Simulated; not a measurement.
# VCoB3: one candidate structure

Where does VCoB3 go from the start given, tetragonal perovskite type (P4mm, No. 99)?

Computed with an electronic-structure code (DFT PBE, scalar-relativistic, plane waves, PAW, unless a step's input says otherwise).

**1. The system as given**

Symmetry: P4mm, No. 99, tetragonal system. The conventional cell has a = 3.282 Å, b = 3.282 Å, c = 3.324 Å, α = 90.00°, β = 90.00°, γ = 90.00°. Around V (site symmetry 4mm) lie 12 B at 2.30 to 2.37 Å. Co (site symmetry 4mm) has 6 B at 1.53 to 1.79 Å in its first shell of neighbours. B (site symmetry 4mm) has 2 Co at 1.53 to 1.79 Å and 4 V at 2.32 Å in its first shell of neighbours. B (site symmetry 2mm) is surrounded by 2 Co at 1.64 Å and 4 V at 2.30 to 2.37 Å.

As a file:

```cif
data_structure
_symmetry_space_group_name_H-M 'P 1'
_symmetry_Int_Tables_number 1
_cell_length_a 3.2825
_cell_length_b 3.2825
_cell_length_c 3.3236
_cell_angle_alpha 90.000
_cell_angle_beta 90.000
_cell_angle_gamma 90.000
_cell_volume 35.81
loop_
_atom_site_label
_atom_site_type_symbol
_atom_site_fract_x
_atom_site_fract_y
_atom_site_fract_z
_atom_site_occupancy
V1 V 0.00000 0.00000 0.00000 1
Co1 Co 0.50000 0.50000 0.51500 1
B1 B 0.50000 0.50000 0.97500 1
B2 B 0.00000 0.50000 0.48500 1
B3 B 0.50000 0.00000 0.48500 1
```

**2. A first look at the start**

File input.yaml:

```yaml
crystal:
  lattice:
    - [3.2824689567, 0.0, 0.0]
    - [0.0, 3.2824689567, 0.0]
    - [0.0, 0.0, 3.3236026529]
  atoms:
    - { symbol: V, position: [0.0, 0.0, 0.0], spin: 2.0 }
    - { symbol: Co, position: [0.5, 0.5, 0.515], spin: 3.0 }
    - { symbol: B, position: [0.5, 0.5, 0.975] }
    - { symbol: B, position: [0.0, 0.5, 0.485] }
    - { symbol: B, position: [0.5, 0.0, 0.485] }
basis:
  ecutwfc: 420
kpoints:
  mp_grid: { grid: [6, 6, 6] }
hamiltonian:
  xc: pbe
scf:
  occupations: { method: gaussian, width: 0.1 }
  lower_state_search: "off"
output:
  forces: true
  stress: true
  eigenvalues: true
  populations: true
magnetization:
  spin_polarized: true
```

The run is started by

```
$ dft run input.yaml --threads 1 --pin off --max-ram 2560MiB --backend cpu --events-out ev --progress --plain --runs-dir out
```

Standard output, cut to the lines that bear on the results:

```text
[...]
SCF converged after 24 iterations
Magnetization: -0.0000 μB (19.5000 up, 19.5000 down)
Absolute magnetization: 0.0000 μB (∫|ρ↑−ρ↓|, with the PAW one-centre terms)
Spin contamination: 0.0000 ħ² per cell (⟨S²⟩ above its minimum at these occupations)
Per-site moments (μB) at R_I (Å): [(-9.932653817394248e-7, 0.9489315425227707), (-9.68162645015534e-7, 0.6306536033877749), (-4.699043855091878e-8, 0.6306536033877749), (5.234973067443474e-8, 0.6782574214037211), (5.234973090156411e-8, 0.6782574214037211)]
Free energy (F): -8498.658982 eV
[...]
E sigma→0 (E₀):  -8498.654920 eV
Entropy (-TS):   -0.008124 eV (-1.625 meV/atom)
Fermi energy:    19.896218 eV
[...]
  atom   3  B     -0.00000000     0.00000000     8.20945031
  atom   4  B     -0.00000000     0.00000000    -0.89002223
  atom   5  B      0.00000000     0.00000000    -0.89002223
[...]
--- Stress (GPa, compression-positive) ---
      113.681578       0.000000       0.000000
        0.000000     113.681578       0.000000
        0.000000       0.000000     115.915998
  P = ⅓ Tr σ = 114.4264 GPa (1144.264 kbar)
--- Band table (eV; the first three rows and the last of 80) ---
[... band rows left out ...]
[...]
--- Löwdin populations: 5 sites ---
  site symbol       q [e]    m [muB]
     0      V     12.2883    -0.0000
     1     Co     16.4727    -0.0000
     2      B      3.3657    -0.0000
     3      B      3.3682     0.0000
     4      B      3.3682     0.0000
  spilling = 0.003510 (of n_electrons = 39.000000)
```

Wall time 35 s (1 thread of Arm Neoverse N1, shared host); peak memory 0.38 GiB.

Site by site:

```
atom  Löwdin electrons
  V1             12.29
 Co2             16.47
  B3              3.37
  B4              3.37
  B5              3.37
```

From the probe: pressure 114.4 GPa, largest force 8.21 eV/Å, gap on this mesh none (metal). Stress or forces are large, so a loose relaxation on a coarse mesh comes first.

(Part 1 of 3 ends here.)
